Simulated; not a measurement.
# C4H7NOS: a torsion, relaxed point by point, part 3 of 3

Wanted for C4H7NOS: a torsion, relaxed point by point.

Gaussian bases. Earlier steps stand in the parts before.

## 15. Turn 100°, wB97M-V/def2-TZVPP

Input file input.yaml:

```yaml
crystal:
  periodic: [false, false, false]
  atoms:
    - { symbol: C, position_ang: [1.5095896, -1.51266125, 0.69683526] }
    - { symbol: C, position_ang: [0.70279374, -0.49405868, -0.02767607] }
    - { symbol: C, position_ang: [0.80527079, -0.16584527, -1.34730764] }
    - { symbol: S, position_ang: [-0.29304558, 1.07899761, -1.73780468] }
    - { symbol: C, position_ang: [-0.82838758, 1.09177074, -0.1169945] }
    - { symbol: "N", position_ang: [-0.23621856, 0.23424084, 0.65562357] }
    - { symbol: O, position_ang: [-0.62537921, -0.74925354, 3.35339579] }
    - { symbol: H, position_ang: [2.06387171, -2.14313978, 0.00193745] }
    - { symbol: H, position_ang: [0.86479881, -2.13841674, 1.31622296] }
    - { symbol: H, position_ang: [2.21978207, -1.02817869, 1.37193465] }
    - { symbol: H, position_ang: [1.46316711, -0.58986413, -2.08953285] }
    - { symbol: H, position_ang: [-1.60342764, 1.76836386, 0.21686091] }
    - { symbol: H, position_ang: [-0.54279273, -0.3144082, 2.48608792] }
    - { symbol: H, position_ang: [-1.50067794, -1.14039723, 3.35265418] }
basis:
  gaussian: { orbitals: def2-TZVPP }
hamiltonian:
  xc: { name: wB97M-V }
```

Run with:

```bash
$ dft run input.yaml --threads 8 --pin off --max-ram 22528MiB --backend cpu --events-out ev --progress --plain --runs-dir out
```

Output (excerpt; [...] marks lines left out):

```text
Warning: RAYON_NUM_THREADS=8 ignored (pool sized by the plan → 8); use --threads N
[...]
Functional definition: wB97M-V
[...]
  gx(w, u) = 1 - cx + cx01*u + cx10*w
  gss(w, u) = css00 + css04*u^4 + css10*w + css20*w^2 + css43*w^4*u^3
  gos(w, u) = cos00 + cos10*w + (cos20 + cos21*u)*w^2 + (cos60 + cos61*u)*w^6
[...]
      + integral(e_c_pw_mod_opposite_spin*gos(b97_w_opposite, b97_u_opposite)) + vv10(b, c)
1730 factors; their error is unknown
404 factors; integrals over basis functions are off by at most 9.7e-6 eV
[...]
mean field -18634.53463510 eV, -684.8065168986 hartree, gradient 9.0e-5 eV, S^2 0.000000; 0 other end points of the search recorded, 0 dependent functions left out
reference -18634.53468705 eV, -684.8065188078 hartree; 31, 31 occupied and 295, 295 virtual orbitals, 1730 factors
Total energy: -18634.53468705 eV, -684.8065188078 hartree
```

It took 6.3 s on 8 threads of Arm Neoverse V2, shared host; peak memory 1.1 GiB.

## 16. Turn 0°, PBE-D4/def2-TZVPP

Input file input.yaml:

```yaml
crystal:
  periodic: [false, false, false]
  atoms:
    - { symbol: C, position_ang: [1.26564714, -1.72085765, 0.6038331] }
    - { symbol: C, position_ang: [0.57206144, -0.60262087, -0.09009087] }
    - { symbol: C, position_ang: [0.83705721, -0.13429091, -1.3428008] }
    - { symbol: S, position_ang: [-0.21202661, 1.15356522, -1.73007433] }
    - { symbol: C, position_ang: [-0.94463038, 0.99565671, -0.19636428] }
    - { symbol: "N", position_ang: [-0.44783414, 0.05543115, 0.54651426] }
    - { symbol: O, position_ang: [-0.51064075, -0.46502759, 3.3921622] }
    - { symbol: H, position_ang: [0.58752237, -2.56819099, 0.73554219] }
    - { symbol: H, position_ang: [1.58514306, -1.4091263, 1.60022004] }
    - { symbol: H, position_ang: [2.13259151, -2.05857108, 0.03649563] }
    - { symbol: H, position_ang: [1.58533187, -0.4801089, -2.03846879] }
    - { symbol: H, position_ang: [-1.75315476, 1.64373291, 0.11369845] }
    - { symbol: H, position_ang: [-0.59255859, -0.25137785, 2.4456405] }
    - { symbol: H, position_ang: [-1.16447323, -1.1482313, 3.54989322] }
basis:
  gaussian: { orbitals: def2-TZVPP }
hamiltonian:
  xc: pbe
  dispersion: d4
```

Run with:

```bash
$ dft run input.yaml --threads 8 --pin off --max-ram 22528MiB --backend cpu --events-out ev --progress --plain --runs-dir out
```

Output (excerpt; [...] marks lines left out):

```text
Warning: RAYON_NUM_THREADS=8 ignored (pool sized by the plan → 8); use --threads N
[...]
Functional definition: PBE
[...]
1723 factors; their error is unknown
[...]
mean field -18624.17151440 eV, -684.4256792372 hartree, gradient 7.2e-5 eV, S^2 0.000000; 0 other end points of the search recorded, 0 dependent functions left out
reference -18624.17155930 eV, -684.4256808874 hartree; 31, 31 occupied and 295, 295 virtual orbitals, 1723 factors
Total energy: -18624.51726203 eV, -684.4383852282 hartree
```

It took 1.7 s on 8 threads of Arm Neoverse V2, shared host; peak memory 0.53 GiB.

## 17. Turn 20°, PBE-D4/def2-TZVPP

Input file input.yaml:

```yaml
crystal:
  periodic: [false, false, false]
  atoms:
    - { symbol: C, position_ang: [1.2874477, -1.6987987, 0.62176637] }
    - { symbol: C, position_ang: [0.59321883, -0.57961504, -0.07381473] }
    - { symbol: C, position_ang: [0.84052762, -0.13239983, -1.33865763] }
    - { symbol: S, position_ang: [-0.2210669, 1.1400422, -1.73788578] }
    - { symbol: C, position_ang: [-0.93772003, 1.00531825, -0.19541436] }
    - { symbol: "N", position_ang: [-0.42592117, 0.08207471, 0.5596012] }
    - { symbol: O, position_ang: [-0.51838873, -0.49481548, 3.38851485] }
    - { symbol: H, position_ang: [0.7481984, -2.63852809, 0.47093355] }
    - { symbol: H, position_ang: [1.33027151, -1.50741808, 1.69471479] }
    - { symbol: H, position_ang: [2.29926905, -1.83228086, 0.23784846] }
    - { symbol: H, position_ang: [1.58499039, -0.48394767, -2.0356542] }
    - { symbol: H, position_ang: [-1.74697858, 1.65382998, 0.11155513] }
    - { symbol: H, position_ang: [-0.59626122, -0.24661345, 2.44969816] }
    - { symbol: H, position_ang: [-1.19326231, -1.16184608, 3.52592202] }
basis:
  gaussian: { orbitals: def2-TZVPP }
hamiltonian:
  xc: pbe
  dispersion: d4
```

Run with:

```bash
$ dft run input.yaml --threads 8 --pin off --max-ram 22528MiB --backend cpu --events-out ev --progress --plain --runs-dir out
```

Output (excerpt; [...] marks lines left out):

```text
Warning: RAYON_NUM_THREADS=8 ignored (pool sized by the plan → 8); use --threads N
[...]
[... 1 set-up line as earlier in the session ...]
[...]
1723 factors; their error is unknown
[...]
mean field -18624.16668923 eV, -684.4255019157 hartree, gradient 7.8e-5 eV, S^2 0.000000; 0 other end points of the search recorded, 0 dependent functions left out
reference -18624.16673412 eV, -684.4255035652 hartree; 31, 31 occupied and 295, 295 virtual orbitals, 1723 factors
Total energy: -18624.51245263 eV, -684.4382084861 hartree
```

Run time: 1.7 s. Hardware: 8 threads of Arm Neoverse V2, shared host; peak memory 0.53 GiB.

## 18. Turn 40°, PBE-D4/def2-TZVPP

Input file input.yaml:

```yaml
crystal:
  periodic: [false, false, false]
  atoms:
    - { symbol: C, position_ang: [1.36755933, -1.65111729, 0.63387417] }
    - { symbol: C, position_ang: [0.63449745, -0.55431657, -0.06240384] }
    - { symbol: C, position_ang: [0.83044859, -0.13821913, -1.34778613] }
    - { symbol: S, position_ang: [-0.24582674, 1.12373771, -1.73533257] }
    - { symbol: C, position_ang: [-0.90144127, 1.02840117, -0.16420665] }
    - { symbol: "N", position_ang: [-0.35922146, 0.12330947, 0.59287512] }
    - { symbol: O, position_ang: [-0.55844998, -0.5618653, 3.3901732] }
    - { symbol: H, position_ang: [1.05879333, -2.62904845, 0.25507307] }
    - { symbol: H, position_ang: [1.16252036, -1.61556086, 1.70383384] }
    - { symbol: H, position_ang: [2.44442112, -1.56519865, 0.47818358] }
    - { symbol: H, position_ang: [1.54618469, -0.50716725, -2.065743] }
    - { symbol: H, position_ang: [-1.69987607, 1.68285819, 0.1577968] }
    - { symbol: H, position_ang: [-0.58206253, -0.25523461, 2.46548602] }
    - { symbol: H, position_ang: [-1.29883368, -1.16581149, 3.47050038] }
basis:
  gaussian: { orbitals: def2-TZVPP }
hamiltonian:
  xc: pbe
  dispersion: d4
```

Run with:

```bash
$ dft run input.yaml --threads 8 --pin off --max-ram 22528MiB --backend cpu --events-out ev --progress --plain --runs-dir out
```

Output (excerpt; [...] marks lines left out):

```text
Warning: RAYON_NUM_THREADS=8 ignored (pool sized by the plan → 8); use --threads N
[...]
[... 1 set-up line as earlier in the session ...]
[...]
1723 factors; their error is unknown
[...]
mean field -18624.15448862 eV, -684.4250535515 hartree, gradient 5.5e-5 eV, S^2 0.000000; 0 other end points of the search recorded, 0 dependent functions left out
reference -18624.15453377 eV, -684.4250552108 hartree; 31, 31 occupied and 295, 295 virtual orbitals, 1723 factors
Total energy: -18624.49967977 eV, -684.4377390924 hartree
```

Wall time 1.6 s (8 threads of Arm Neoverse V2, shared host); peak memory 0.53 GiB.

## 19. Turn 60°, PBE-D4/def2-TZVPP

Input file input.yaml:

```yaml
crystal:
  periodic: [false, false, false]
  atoms:
    - { symbol: C, position_ang: [1.45469458, -1.5820988, 0.66200431] }
    - { symbol: C, position_ang: [0.67043368, -0.52841469, -0.04578089] }
    - { symbol: C, position_ang: [0.81151887, -0.15460908, -1.35139446] }
    - { symbol: S, position_ang: [-0.27096579, 1.10431637, -1.73051061] }
    - { symbol: C, position_ang: [-0.8549053, 1.06584459, -0.12907108] }
    - { symbol: "N", position_ang: [-0.28632947, 0.17997526, 0.63156962] }
    - { symbol: O, position_ang: [-0.60211163, -0.65516044, 3.37829368] }
    - { symbol: H, position_ang: [1.4337163, -2.5262578, 0.11420131] }
    - { symbol: H, position_ang: [1.04205215, -1.74405541, 1.65783283] }
    - { symbol: H, position_ang: [2.4999219, -1.28385888, 0.77322059] }
    - { symbol: H, position_ang: [1.48971418, -0.55411478, -2.08920165] }
    - { symbol: H, position_ang: [-1.63648203, 1.73410294, 0.20569741] }
    - { symbol: H, position_ang: [-0.56346304, -0.2748741, 2.48191603] }
    - { symbol: H, position_ang: [-1.41366008, -1.16548283, 3.39654081] }
basis:
  gaussian: { orbitals: def2-TZVPP }
hamiltonian:
  xc: pbe
  dispersion: d4
```

Run with:

```bash
$ dft run input.yaml --threads 8 --pin off --max-ram 22528MiB --backend cpu --events-out ev --progress --plain --runs-dir out
```

Output (excerpt; [...] marks lines left out):

```text
Warning: RAYON_NUM_THREADS=8 ignored (pool sized by the plan → 8); use --threads N
[...]
[... 1 set-up line as earlier in the session ...]
[...]
1723 factors; their error is unknown
[...]
mean field -18624.15154158 eV, -684.4249452498 hartree, gradient 6.0e-5 eV, S^2 0.000000; 0 other end points of the search recorded, 0 dependent functions left out
reference -18624.15158669 eV, -684.4249469075 hartree; 31, 31 occupied and 295, 295 virtual orbitals, 1723 factors
Total energy: -18624.49662805 eV, -684.4376269437 hartree
```

Wall time 1.6 s (8 threads of Arm Neoverse V2, shared host); peak memory 0.53 GiB.

## 20. Turn 80°, PBE-D4/def2-TZVPP

Input file input.yaml:

```yaml
crystal:
  periodic: [false, false, false]
  atoms:
    - { symbol: C, position_ang: [1.51445194, -1.51541531, 0.69818023] }
    - { symbol: C, position_ang: [0.6978623, -0.50117709, -0.02590348] }
    - { symbol: C, position_ang: [0.80115057, -0.16960269, -1.34554825] }
    - { symbol: S, position_ang: [-0.29085072, 1.08014114, -1.7327838] }
    - { symbol: C, position_ang: [-0.82633403, 1.09297182, -0.11306046] }
    - { symbol: "N", position_ang: [-0.2372968, 0.23074513, 0.65794918] }
    - { symbol: O, position_ang: [-0.6260282, -0.74706901, 3.35115705] }
    - { symbol: H, position_ang: [1.79073913, -2.34227452, 0.04312905] }
    - { symbol: H, position_ang: [0.9567279, -1.90474859, 1.55076029] }
    - { symbol: H, position_ang: [2.43153617, -1.06569071, 1.08834225] }
    - { symbol: H, position_ang: [1.45615059, -0.59501314, -2.08966128] }
    - { symbol: H, position_ang: [-1.59924467, 1.7712267, 0.2220733] }
    - { symbol: H, position_ang: [-0.54929525, -0.30464144, 2.48664096] }
    - { symbol: H, position_ang: [-1.49820033, -1.14531772, 3.34994132] }
basis:
  gaussian: { orbitals: def2-TZVPP }
hamiltonian:
  xc: pbe
  dispersion: d4
```

Run with:

```bash
$ dft run input.yaml --threads 8 --pin off --max-ram 22528MiB --backend cpu --events-out ev --progress --plain --runs-dir out
```

Output (excerpt; [...] marks lines left out):

```text
Warning: RAYON_NUM_THREADS=8 ignored (pool sized by the plan → 8); use --threads N
[...]
[... 1 set-up line as earlier in the session ...]
[...]
1723 factors; their error is unknown
[...]
mean field -18624.16072166 eV, -684.4252826114 hartree, gradient 3.1e-5 eV, S^2 0.000000; 0 other end points of the search recorded, 0 dependent functions left out
reference -18624.16076661 eV, -684.4252842633 hartree; 31, 31 occupied and 295, 295 virtual orbitals, 1723 factors
Total energy: -18624.50633786 eV, -684.4379837727 hartree
```

Wall time 1.6 s (8 threads of Arm Neoverse V2, shared host); peak memory 0.53 GiB.

## 21. Turn 100°, PBE-D4/def2-TZVPP

Input file input.yaml:

```yaml
crystal:
  periodic: [false, false, false]
  atoms:
    - { symbol: C, position_ang: [1.5095896, -1.51266125, 0.69683526] }
    - { symbol: C, position_ang: [0.70279374, -0.49405868, -0.02767607] }
    - { symbol: C, position_ang: [0.80527079, -0.16584527, -1.34730764] }
    - { symbol: S, position_ang: [-0.29304558, 1.07899761, -1.73780468] }
    - { symbol: C, position_ang: [-0.82838758, 1.09177074, -0.1169945] }
    - { symbol: "N", position_ang: [-0.23621856, 0.23424084, 0.65562357] }
    - { symbol: O, position_ang: [-0.62537921, -0.74925354, 3.35339579] }
    - { symbol: H, position_ang: [2.06387171, -2.14313978, 0.00193745] }
    - { symbol: H, position_ang: [0.86479881, -2.13841674, 1.31622296] }
    - { symbol: H, position_ang: [2.21978207, -1.02817869, 1.37193465] }
    - { symbol: H, position_ang: [1.46316711, -0.58986413, -2.08953285] }
    - { symbol: H, position_ang: [-1.60342764, 1.76836386, 0.21686091] }
    - { symbol: H, position_ang: [-0.54279273, -0.3144082, 2.48608792] }
    - { symbol: H, position_ang: [-1.50067794, -1.14039723, 3.35265418] }
basis:
  gaussian: { orbitals: def2-TZVPP }
hamiltonian:
  xc: pbe
  dispersion: d4
```

Run with:

```bash
$ dft run input.yaml --threads 8 --pin off --max-ram 22528MiB --backend cpu --events-out ev --progress --plain --runs-dir out
```

Output (excerpt; [...] marks lines left out):

```text
Warning: RAYON_NUM_THREADS=8 ignored (pool sized by the plan → 8); use --threads N
[...]
[... 1 set-up line as earlier in the session ...]
[...]
1723 factors; their error is unknown
[...]
mean field -18624.16796435 eV, -684.4255487754 hartree, gradient 7.1e-5 eV, S^2 0.000000; 0 other end points of the search recorded, 0 dependent functions left out
reference -18624.16800941 eV, -684.4255504313 hartree; 31, 31 occupied and 295, 295 virtual orbitals, 1723 factors
Total energy: -18624.51372598 eV, -684.4382552809 hartree
```

Wall time 1.6 s (8 threads of Arm Neoverse V2, shared host); peak memory 0.53 GiB.

## 22. The levels compared

| level | C1–C2 (Å) | C2–C3 (Å) | C2–N6 (Å) | rotational constants (MHz) | dipole (D) | CPU time |
| --- | --- | --- | --- | --- | --- | --- |
| PBE0-D4/def2-TZVP | 1.4877 | 1.3634 | 1.3706 | 3712.4, 1313.4, 984.95 | 3.44 | 16 min |

Constants are for the commonest isotopes at the equilibrium geometry; times are CPU times of the relaxations.

## 23. All points

Energy above each level's lowest point, in kJ/mol:

| turn (°) | PBE0-D4/def2-TZVP | wB97M-V/def2-TZVPP | PBE-D4/def2-TZVPP |
| --- | --- | --- | --- |
| 0 | 0.00 | 0.00 | 0.00 |
| 20 | 0.76 | 0.85 | 0.46 |
| 40 | 2.25 | 2.49 | 1.70 |
| 60 | 2.62 | 2.86 | 1.99 |
| 80 | 1.48 | 1.61 | 1.05 |
| 100 | 0.45 | 0.47 | 0.34 |

## 24. Results

This closing draws on all 3 parts.

| quantity | value |
| --- | --- |
| C1–C2 at PBE0-D4/def2-TZVP | 1.488 Å |
| C2–C3 at PBE0-D4/def2-TZVP | 1.363 Å |
| C2–N6 at PBE0-D4/def2-TZVP | 1.371 Å |
| highest less lowest point, PBE0-D4/def2-TZVP | 2.62 kJ/mol |
| highest less lowest point, wB97M-V/def2-TZVPP | 2.86 kJ/mol |
| highest less lowest point, PBE-D4/def2-TZVPP | 1.99 kJ/mol |

The highest point of the scan lies 2.0 to 2.9 kJ/mol above the lowest, by level. These are electronic energies on the points scanned, without zero-point energy.
